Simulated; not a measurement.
# LiNbO3 (cubic perovskite type): optics inputs, tried as typed

Which of these optics inputs for LiNbO3 (cubic perovskite type) end well? Each is run as it stands.

Program: an electronic-structure code. Level of theory: plane waves, PAW; the settings change from run to run, as each input shows. These are calculated values, not measurements.

1 further run of the same task is left out (it didn't finish).

## Step 1: Starting point

It takes space group Pm-3m (No. 221, cubic). Conventional cell: a = 3.933 Å, b = 3.933 Å, c = 3.933 Å, α = 90.00°, β = 90.00°, γ = 90.00°. Around Li (site symmetry m-3m) lie 12 O at 2.78 Å. Nb (site symmetry m-3m) has 6 O at 1.97 Å as nearest neighbours. O (site symmetry 4/mmm) is surrounded by 2 Nb at 1.97 Å and 4 Li at 2.78 Å.

Structure file:

```cif
data_structure
_symmetry_space_group_name_H-M 'P 1'
_symmetry_Int_Tables_number 1
_cell_length_a 3.9332
_cell_length_b 3.9332
_cell_length_c 3.9332
_cell_angle_alpha 90.000
_cell_angle_beta 90.000
_cell_angle_gamma 90.000
_cell_volume 60.85
loop_
_atom_site_label
_atom_site_type_symbol
_atom_site_fract_x
_atom_site_fract_y
_atom_site_fract_z
_atom_site_occupancy
Li1 Li 0.00000 0.00000 0.00000 1
Nb1 Nb 0.50000 0.50000 0.50000 1
O1 O 0.50000 0.50000 0.00000 1
O2 O 0.50000 0.00000 0.50000 1
O3 O 0.00000 0.50000 0.50000 1
```

The cell was relaxed beforehand with r2SCAN; those runs aren't shown.

For scale, an earlier run with the standard settings (PBE, 6×6×6, gaussian width 0.1 eV, scissors 0 eV) gave ε∞ 6.17; tallest peak of ε₂: 8.6 at 5.45 eV.

## Step 2: Run 1

input.yaml reads:

```yaml
crystal:
  lattice:
    - [3.9331683584, 0.0, 0.0]
    - [0.0, 3.9331683584, 0.0]
    - [0.0, 0.0, 3.9331683584]
  atoms:
    - { symbol: Li, position: [0.0, 0.0, 0.0] }
    - { symbol: Nb, position: [0.5, 0.5, 0.5] }
    - { symbol: O, position: [0.5, 0.5, 0.0] }
    - { symbol: O, position: [0.5, 0.0, 0.5] }
    - { symbol: O, position: [0.0, 0.5, 0.5] }
kpoints:
  mp_grid: { grid: [4, 4, 4] }
hamiltonian:
  xc: lda
scf:
  occupations: { method: fixed }
output:
  optics:
    e_range: [2, 15]
    de: 0.1
    sigma: 0.05
    scissors: 2.5
    scheme: gaussian
    bands: scf
```

Launch:

```
> dft run input.yaml --threads 2 --pin off --max-ram 20275MiB --backend cpu --events-out ev --progress --plain --runs-dir out
```

What it wrote:

```text
Engine: dft, x86_64-unknown-linux-gnu
Pseudopotentials: kind: paw
Pseudopotential: Li, paw, valence charge 3, recommended cutoff 420 eV (normal), Li.paw
Pseudopotential: Nb, paw, valence charge 13, recommended cutoff 420 eV (normal), Nb.paw
Pseudopotential: O, paw, valence charge 6, recommended cutoff 420 eV (normal), O.paw
Functional definition: SPW92
  exchange = slater_x
  correlation = pw_c
Crystal: 5 atoms, lattice volume = 60.845 Å³
Basis set: ecut = 420 eV, 1213 PW (Γ)
Bands: 22, of which v1, the nominal top of the filled ones, is band 17 counted from 1 (16 counted from 0)
Symmetry: 48 space group operations
Space group: Pm-3m (ITA 221), of the structure as read, at distance tolerance 3.9e-5 Å
k-points: 10 of 64
Non-local potential: Li, projectors of the file, l = 0: 3, l = 1: 2, l = 2: 1
Non-local potential: Nb, projectors of the file, l = 0: 3, l = 1: 2, l = 2: 2, l = 3: 1
Non-local potential: O, projectors of the file, l = 0: 2, l = 1: 2, l = 2: 1
PAW form: soft (Blöchl's): semilocal exchange-correlation on the pseudo side does not see the compensation charge
PAW frozen core: Nb, regenerated for the run's functional, and the local potential with it (the file was generated under x = pbe(κ = 0.804, μ = 0.2195149727645171), c = pbe(β = 0.06672455060314922))
PAW frozen core: O, regenerated for the run's functional, and the local potential with it (the file was generated under x = pbe(κ = 0.804, μ = 0.2195149727645171), c = pbe(β = 0.06672455060314922))
PAW one-centre angular grid: Li, 110 points (default); XC on 64 Gauss nodes
PAW one-centre angular grid: Nb, 590 points (default); XC on 64 Gauss nodes
PAW one-centre angular grid: O, 110 points (default); XC on 64 Gauss nodes
Initial density: superposition of atomic densities (neutral atoms: chi_scale 0, normalization atom), corrected by the library's trained network
Initial wavefunctions: pseudopotential atomic-orbital guess
Functional: x = slater, c = lda
SCF iter   1: F=—  HF=-6314.749631 eV  |F-HF|=—  |Δ(HF+E_count)|=         —  Δρ=1.71e-2  dr2=1.70e-1  ethr=1.77e-3  ⟨swp⟩=4.3  Hψ=904  notcnv=0  defer=23
preconditioner: auto → Resta (q_TF=auto, 2.476 Å⁻¹)  ε∞=5.4  [insulator: Δε(μ)=1.350 eV  Ē_g=11.137 eV  n_scr=18 (ndim 8)  ℏωp=23.3 eV  f_vac=0.070  ε∞_Penn≈5.4]
SCF iter   2: F=—  HF=-6314.712538 eV  |F-HF|=—  |Δ(HF+E_count)|=   3.71e-2  Δρ=6.27e-3  dr2=1.48e-2  ethr=4.99e-4  ⟨swp⟩=2.5  Hψ=423  notcnv=0  defer=25
SCF iter   3: F=—  HF=-6314.708787 eV  |F-HF|=—  |Δ(HF+E_count)|=   3.75e-3  Δρ=2.19e-3  dr2=1.85e-3  ethr=4.37e-5  ⟨swp⟩=2.0  Hψ=332  notcnv=0  defer=25
SCF iter   4: F=—  HF=-6314.708063 eV  |F-HF|=—  |Δ(HF+E_count)|=   7.25e-4  Δρ=3.78e-4  dr2=1.01e-4  ethr=5.44e-6  ⟨swp⟩=2.0  Hψ=395  notcnv=0  defer=25
SCF iter   5: F=—  HF=-6314.708042 eV  |F-HF|=—  |Δ(HF+E_count)|=   2.04e-5  Δρ=6.48e-5  dr2=6.06e-6  ethr=2.97e-7  ⟨swp⟩=2.1  Hψ=261  notcnv=0  defer=12
SCF iter   6: F=—  HF=-6314.708044 eV  |F-HF|=—  |Δ(HF+E_count)|=   1.30e-6  Δρ=2.64e-5  dr2=5.76e-7  ethr=1.78e-8  ⟨swp⟩=2.0  Hψ=269  notcnv=0  defer=10
SCF iter   7: F=—  HF=-6314.708044 eV  |F-HF|=—  |Δ(HF+E_count)|=   4.77e-8  Δρ=5.41e-6  dr2=1.54e-8  ethr=1.69e-9  ⟨swp⟩=2.9  Hψ=346  notcnv=0  defer=10
SCF iter   8: F=—  HF=-6314.708044 eV  |F-HF|=—  |Δ(HF+E_count)|=   1.91e-9  Δρ=8.96e-7  dr2=5.64e-10  ethr=4.52e-11  ⟨swp⟩=2.4  Hψ=314  notcnv=0  defer=10
SCF iter   9: F=—  HF=-6314.708044 eV  |F-HF|=—  |Δ(HF+E_count)|=  2.59e-10  Δρ=1.93e-7  dr2=2.74e-11  ethr=1.66e-12  ⟨swp⟩=2.4  Hψ=290  notcnv=0  defer=10
SCF iter  10: F=-6314.708044 eV  HF=-6314.708044 eV  |F-HF|=3.64e-12  |Δ(HF+E_count)|=  1.00e-11  Δρ=2.53e-8  dr2=2.76e-13  ethr=1.00e-12  ⟨swp⟩=7.4  Hψ=642  notcnv=0
SCF 1 converged in 10 iterations: F = -6314.708044 eV  dr2 = 2.76e-13
Optics k sum: 0 of 10 k-points
[...]
SCF converged after 10 iterations
Free energy (F): -6314.708044 eV
Harris-Foulkes:  -6314.708044 eV  (|F-HF|=3.64e-12)
Internal energy: -6314.708044 eV  (E = F + TS)
E sigma→0 (E₀):  -6314.708044 eV
Fermi energy:    6.237985 eV
--- Per-component energies (eV) ---
  E_band       = -316.015834
  E_kinetic    = 937.644722
  E_local      = -2517.354940  (includes V_loc(G=0)·N_el)
  E_nonlocal   = 234.372238
  E_hartree    = 882.600171
  E_xc         = -402.133392
  E_vxc        = -505.556138  (∫ρ·V_xc dr)
  E_paw        = -3422.960289  (= ΣΔE_a)
  E_vpaw       = -230.329414  (= ΣTr[D̂ρ^β])
  E_aug_tail   = 0.007351  (compensation charges beyond the density's cutoff)
  E_ewald      = -2027.600363
  E_core_change = 0.716459  (= ΣΔE_core)
  E_smearing   = -0.000000  (= −TS)
  E_closure    = 0.000000  (closes the sum)
  Σ components = -6314.708044   (vs F -6314.708044, Δ=0.00e0)
--- Band table (eV; the first three rows and the last of 10) ---
  k-point 0: bands = ["-48.3421", "-38.0690", "-24.5502", "-24.5502", "-24.5502", "-10.9295", "-10.3885", "-10.3885", "3.6003", "3.6003", "3.6003", "5.1047", "5.1047", "5.1047", "5.4386", "5.4386", "5.4386", "7.8608", "7.8608", "7.8608", "10.6552", "12.1355"]
  k-point 1: bands = ["-48.3408", "-38.0689", "-24.6331", "-24.5471", "-24.5471", "-10.7778", "-10.3767", "-9.9174", "2.4051", "3.4673", "3.4673", "4.1092", "4.4270", "4.4270", "4.9183", "5.3759", "5.3759", "7.8981", "9.3751", "9.3751", "11.4584", "12.1436"]
  k-point 2: bands = ["-48.3394", "-38.0687", "-24.7137", "-24.5439", "-24.5439", "-10.7210", "-10.3649", "-9.2478", "0.8409", "3.2079", "3.2079", "3.6321", "4.1521", "4.1521", "4.7433", "5.3842", "5.3842", "7.9361", "10.6526", "10.6526", "12.1512", "12.6331"]
  k-point 9: bands = ["-48.3342", "-38.0682", "-24.6995", "-24.6995", "-24.6995", "-9.1796", "-9.1796", "-9.1796", "0.6007", "0.6007", "1.3014", "1.3014", "1.3014", "1.6359", "6.2380", "6.2380", "6.2380", "11.8471", "11.8471", "11.8471", "12.9180", "16.0230"]
```

Wall time 5.1 s (2 threads of AMD EPYC 7R13 (Zen 3), shared host); peak memory 0.7 GiB.

From the head of optics.tsv:

```
# eps_inf(xx yy zz) = 3.904423 3.904423 3.904423
# eps_inf_bands = summed_by_request
# eps_inf_summed_bands(xx yy zz) = 3.904423 3.904423 3.904423
# eps2_relative_error = 0.0078
# eps_inf_relative_error = 0.0037
# f_sum_n_eff(xx yy zz) = 9.181253 9.181253 9.181253 of n_electrons = 34.000000
# n_bands = 22
# valid_up_to_ev = 9.046939
# least_direct_gap_ev = 2.422191e0 at k(fractional) = 0.000000 0.000000 0.000000, k_point = 0, channel = 0, bands = 16 17 (counted from 0)
```

The dielectric function from optics.tsv (isotropic), one row in 2 (narrow peaks fall between the rows), cut at 9.0 eV, above which the bands summed leave lines out:

```
E (eV)  ε₂ xx  ε₁ xx
  4.60   0.00   6.72
  4.80   0.00   7.72
  5.00   1.53  10.57
  5.20   4.26   8.42
  5.40   5.04   7.55
  5.60   5.03   6.56
  5.80   5.45   6.22
  6.00   5.69   5.95
  6.20   6.15   5.76
  6.40   6.86   4.89
  6.60   6.82   4.26
  6.80   7.21   3.85
  7.00   7.53   3.00
  7.20   7.51   2.21
  7.40   7.52   1.55
  7.60   7.64   0.88
  7.80   8.12   0.16
  8.00   6.62  -4.94
  8.20   3.37  -3.13
  8.40   2.43  -2.07
  8.60   1.94  -1.15
  8.80   1.70  -0.48
  9.00   1.41   0.05
```

Tallest peaks of ε₂ in the range shown: 6.9 at 6.40 eV, 7.5 at 7.00 eV, 10.0 at 7.90 eV.

## Step 3: Run 2

Edit input.yaml of step 2 so:

```diff
@@ -14,3 +14,3 @@
 hamiltonian:
-  xc: lda
+  xc: pbe
 scf:
@@ -19,7 +19,7 @@
   optics:
-    e_range: [2, 15]
-    de: 0.1
+    e_range: [2, 10]
+    de: 0.05
     sigma: 0.05
-    scissors: 2.5
-    scheme: gaussian
+    scissors: 0
+    scheme: fermi_dirac
     bands: scf
```

Launch:

```
> dft run input.yaml --threads 2 --pin off --max-ram 20275MiB --backend cpu --events-out ev --progress --plain --runs-dir out
```

What it wrote, cut to the lines that bear on the results:

```text
[...]
[... 4 set-up lines as earlier in the session ...]
Functional definition: PBE
[...]
Crystal: 5 atoms, lattice volume = 60.845 Å³
Basis set: ecut = 420 eV, 1213 PW (Γ)
Bands: 22, of which v1, the nominal top of the filled ones, is band 17 counted from 1 (16 counted from 0)
[... 2 set-up lines as earlier in the session ...]
k-points: 10 of 64
[...]
SCF iter   1: F=—  HF=-6463.873994 eV  |F-HF|=—  |Δ(HF+E_count)|=         —  Δρ=1.26e-3  dr2=1.05e-3  ethr=1.77e-3  ⟨swp⟩=4.2  Hψ=892  notcnv=0  defer=22
[...]
SCF iter   9: F=-6463.874070 eV  HF=-6463.874070 eV  |F-HF|=2.73e-12  |Δ(HF+E_count)|=  3.18e-11  Δρ=3.71e-8  dr2=7.59e-13  ethr=1.00e-12  ⟨swp⟩=7.8  Hψ=694  notcnv=0
[...]
SCF converged after 9 iterations
Free energy (F): -6463.874070 eV
[...]
E sigma→0 (E₀):  -6463.874070 eV
Fermi energy:    6.592574 eV
[...]
--- Band table (eV; the first three rows and the last of 10) ---
  k-point 0: bands = ["-48.1840", "-38.9750", "-24.3118", "-24.3118", "-24.3118", "-10.8451", "-10.3448", "-10.3448", "4.0009", "4.0009", "4.0009", "5.4752", "5.4752", "5.4752", "5.8087", "5.8087", "5.8087", "8.3087", "8.3087", "8.3087", "11.1948", "12.4272"]
[...]
```

Run time: 5.1 s. Hardware: 2 threads of AMD EPYC 7R13 (Zen 3), shared host; peak memory 0.69 GiB.

optics.tsv begins:

```
# eps_inf(xx yy zz) = 5.280451 5.280451 5.280451
# eps_inf_bands = summed_by_request
# eps_inf_summed_bands(xx yy zz) = 5.280451 5.280451 5.280451
# eps2_relative_error = 0.0090
# eps_inf_relative_error = 0.0037
# f_sum_n_eff(xx yy zz) = 9.206539 9.206539 9.206539 of n_electrons = 34.000000
# n_bands = 22
# valid_up_to_ev = 6.118526
# least_direct_gap_ev = 2.499973e0 at k(fractional) = 0.000000 0.000000 0.000000, k_point = 0, channel = 0, bands = 16 17 (counted from 0)
```

The dielectric function from optics.tsv (isotropic), one row in 5 (narrow peaks fall between the rows), cut at 6.1 eV, above which the bands summed leave lines out:

```
E (eV)  ε₂ xx  ε₁ xx
  2.20   0.00   7.29
  2.45   0.29   8.93
  2.70   3.66   9.50
  2.95   4.74   8.07
  3.20   5.04   7.07
  3.45   5.43   6.54
  3.70   5.91   6.15
  3.95   6.63   5.31
  4.20   6.78   4.56
  4.45   7.22   3.82
  4.70   7.36   2.80
  4.95   7.40   1.93
  5.20   7.66   0.96
  5.45   8.22  -2.14
  5.70   3.68  -2.89
  5.95   2.32  -1.43
```

Tallest peaks of ε₂ in the range shown: 5.0 at 3.10 eV, 8.5 at 5.40 eV.

## Step 4: Run 3

Edit input.yaml of step 3 so:

```diff
@@ -14,3 +14,3 @@
 hamiltonian:
-  xc: pbe
+  xc: r2scan
 scf:
@@ -19,5 +19,5 @@
   optics:
-    e_range: [2, 10]
+    e_range: [0, 30]
     de: 0.05
-    sigma: 0.05
+    sigma: 0.15
     scissors: 0
```

Launch:

```
> dft run input.yaml --threads 2 --pin off --max-ram 20275MiB --backend cpu --events-out ev --progress --plain --runs-dir out
```

What it wrote, cut to the lines that bear on the results:

```text
[...]
[... 1 set-up line as earlier in the session ...]
Pseudopotential: Li, paw, valence charge 3, recommended cutoff 500 eV (meta_gga), Li.paw
Pseudopotential: Nb, paw, valence charge 13, recommended cutoff 500 eV (meta_gga), Nb.paw
Pseudopotential: O, paw, valence charge 6, recommended cutoff 500 eV (meta_gga), O.paw
Functional definition: r2SCAN
[...]
Crystal: 5 atoms, lattice volume = 60.845 Å³
Basis set: ecut = 500 eV, 1551 PW (Γ), exchange–correlation on 120×120×120 points (64 copies of the dense FFT grid, shifted against one another)
Bands: 22, of which v1, the nominal top of the filled ones, is band 17 counted from 1 (16 counted from 0)
[... 2 set-up lines as earlier in the session ...]
k-points: 10 of 64
[...]
SCF iter   1: F=—  HF=-6479.720339 eV  |F-HF|=—  |Δ(HF+E_count)|=         —  Δρ=1.52e-2  dr2=1.85e-1  dr2_τ=2.79e-1  ethr=1.77e-3  ⟨swp⟩=4.4  Hψ=849  notcnv=0  defer=24
[...]
SCF iter   9: F=-6479.737942 eV  HF=-6479.737942 eV  |F-HF|=9.09e-13  |Δ(HF+E_count)|=  5.82e-11  Δρ=1.28e-7  dr2=9.34e-12  dr2_τ=8.53e-13  ethr=1.00e-12  ⟨swp⟩=7.3  Hψ=939  notcnv=0
[...]
SCF converged after 9 iterations
Free energy (F): -6479.737942 eV
[...]
E sigma→0 (E₀):  -6479.737942 eV
Fermi energy:    6.247441 eV
[...]
--- Band table (eV; the first three rows and the last of 10) ---
  k-point 0: bands = ["-50.3033", "-40.5367", "-25.6622", "-25.6622", "-25.6622", "-12.2076", "-11.7401", "-11.7401", "3.5958", "3.5958", "3.5958", "5.0883", "5.0883", "5.0883", "5.4158", "5.4158", "5.4158", "8.3543", "8.3543", "8.3543", "11.4956", "12.4376"]
[...]
```

Wall time 8.9 s (2 threads of AMD EPYC 7R13 (Zen 3), shared host); peak memory 0.8 GiB.

optics.tsv begins:

```
# eps_inf(xx yy zz) = 4.591157 4.591157 4.591157
# eps_inf_bands = summed_by_request
# eps_inf_summed_bands(xx yy zz) = 4.591157 4.591157 4.591157
# eps2_relative_error = 0.0080
# eps_inf_relative_error = 0.0037
# f_sum_n_eff(xx yy zz) = 9.558340 9.558340 9.558340 of n_electrons = 34.000000
# n_bands = 22
# valid_up_to_ev = 5.521841
# least_direct_gap_ev = 2.938507e0 at k(fractional) = 0.000000 0.000000 0.000000, k_point = 0, channel = 0, bands = 16 17 (counted from 0)
```

The dielectric function from optics.tsv (isotropic), one row in 5 (narrow peaks fall between the rows), cut at 5.5 eV, above which the bands summed leave lines out:

```tsv
E (eV)	ε₂ xx	ε₁ xx
2.05	0.01	5.48
2.30	0.03	5.86
2.55	0.14	6.47
2.80	0.65	7.35
3.05	1.98	7.99
3.30	3.41	7.63
3.55	4.23	6.88
3.80	4.70	6.27
4.05	5.14	5.79
4.30	5.64	5.23
4.55	6.02	4.55
4.80	6.34	3.85
5.05	6.60	3.05
5.30	6.75	2.16
```

## Step 5: Summary

| run | settings | ended | result | time |
| --- | --- | --- | --- | --- |
| 1 | LDA, 4×4×4, gaussian width 0.05 eV, scissors 2.5 eV | converged | ε∞ 3.90; tallest peak of ε₂: 10.0 at 7.90 eV (complete to 9.0 eV) | 5.1 s |
| 2 | PBE, 4×4×4, fermi-dirac width 0.05 eV, scissors 0 eV | converged | ε∞ 5.28; tallest peak of ε₂: 8.5 at 5.40 eV (complete to 6.1 eV) | 5.1 s |
| 3 | r2SCAN, 4×4×4, fermi-dirac width 0.15 eV, scissors 0 eV | converged | ε∞ 4.59; tallest peak of ε₂: not reached: the spectrum is complete only to 5.5 eV | 8.9 s |

In words: 3 converged. Among the runs without a faulty setting ε∞ spans 3.90 (LDA, scissors 2.5 eV) to 5.28 (PBE, scissors 0 eV); the bands summed and other settings may differ too, as the inputs show. These values shouldn't be quoted for the material: the settings weren't chosen for accuracy.
